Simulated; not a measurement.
# Zr2AlN3: what a guessed cell relaxes into

The task: take a trial cell of Zr2AlN3 to zero force and stress.

Computed with an electronic-structure code (DFT PBE, scalar-relativistic, plane waves, PAW, unless a step's input says otherwise).

## (1) The structure to begin with

Symmetry: R-3m, No. 166, trigonal system. Conventional cell: a = 6.401 Å, b = 6.401 Å, c = 15.250 Å, α = 90.00°, β = 90.00°, γ = 120.00°. Zr (site symmetry 3m) is surrounded by 2 N at 1.95 to 2.23 Å. Al (site symmetry -3m) has 2 N at 3.44 Å and 6 Zr at 3.71 Å as nearest neighbours. Around N (site symmetry 3m) lie 1 Zr at 1.95 Å. N (site symmetry -3m) is surrounded by 2 Zr at 2.23 Å.

As a file:

```cif
data_structure
_symmetry_space_group_name_H-M 'R-3m:H'
_symmetry_Int_Tables_number 166
_cell_length_a 6.4008
_cell_length_b 6.4008
_cell_length_c 15.2500
_cell_angle_alpha 90.000
_cell_angle_beta 90.000
_cell_angle_gamma 120.000
_cell_volume 541.09
loop_
_atom_site_label
_atom_site_type_symbol
_atom_site_symmetry_multiplicity
_atom_site_Wyckoff_symbol
_atom_site_fract_x
_atom_site_fract_y
_atom_site_fract_z
_atom_site_occupancy
Zr1 Zr 6 c 0.33333 0.66667 0.31318 1
Al1 Al 3 a 0.00000 0.00000 0.00000 1
N1 N 6 c 0.33333 0.66667 0.44132 1
N2 N 3 b 0.33333 0.66667 0.16667 1
```

Recipe of the guess: random cell by space group and Wyckoff sites (R-3m, No. 166). Its size is a rough estimate.

## (2) A first look at the guess

input.yaml

```yaml
crystal:
  lattice:
    - [3.2003934, 1.84774799, 5.08332474]
    - [-3.2003934, 1.84774799, 5.08332474]
    - [0.0, -3.69549598, 5.08332474]
  atoms:
    - { symbol: Zr, position: [0.64651387, 0.64651387, 0.64651387] }
    - { symbol: Zr, position: [0.35348613, 0.35348613, 0.35348613] }
    - { symbol: Al, position: [0.0, 0.0, 0.0] }
    - { symbol: "N", position: [0.77465031, 0.77465031, 0.77465031] }
    - { symbol: "N", position: [0.22534969, 0.22534969, 0.22534969] }
    - { symbol: "N", position: [0.5, 0.5, 0.5] }
basis:
  ecutwfc: 420
kpoints:
  mp_grid: { grid: [3, 3, 3] }
hamiltonian:
  xc: pbe
scf:
  occupations: { method: gaussian, width: 0.1 }
  lower_state_search: "off"
output:
  forces: true
  stress: true
  eigenvalues: true
```

The run is started by

```
$ dft run input.yaml --threads 1 --pin off --max-ram 2560MiB --backend cpu --events-out ev --progress --plain --runs-dir out
```

Output, cut to the lines that bear on the results:

```text
[...]
SCF converged after 11 iterations
Free energy (F): -10047.529144 eV
[...]
E sigma→0 (E₀):  -10047.507777 eV
Entropy (-TS):   -0.042733 eV (-7.122 meV/atom)
Fermi energy:    2.454065 eV
[...]
--- Forces (eV/Å), atoms counted from 1 ---
  atom   1  Zr    -0.00000000     0.00000000    -0.83393248
  atom   2  Zr     0.00000000    -0.00000000     0.83393248
  atom   3  Al    -0.00000000     0.00000000    -0.00000000
  atom   4  N     -0.00000000     0.00000000    -2.32365273
  atom   5  N      0.00000000    -0.00000000     2.32365273
  atom   6  N      0.00000000    -0.00000000     0.00000000
[...]
--- Stress (GPa, compression-positive) ---
       -6.193489       0.000000      -0.000000
        0.000000      -6.193489       0.000000
       -0.000000      -0.000000     -20.960315
  P = ⅓ Tr σ = -11.1158 GPa (-111.158 kbar)
--- Band table (eV; the first three rows and the last of 6) ---
  k-point 0: bands = ["-46.7043", "-46.6953", "-24.9089", "-24.9089", "-24.8456", "-24.8456", "-24.5230", "-24.5108", "-9.8091", "-9.0487", "-8.5738", "-1.6684", "-0.1988", "0.6272", "0.6272", "1.1030", "1.1030", "1.4697", "1.8692", "1.8692", "2.2003", "2.9885", "2.9885", "3.2578", [...]
[...]
```

It took 7.6 s on 1 thread of Intel Xeon at 2.50GHz (Skylake/Cascade Lake), shared host; peak memory 0.44 GiB.

The probe gives pressure -11.1 GPa, largest force 2.32 eV/Å, gap on this mesh 0.07 eV. A cheap, loose relaxation comes first.

[end of part 1 of 4]
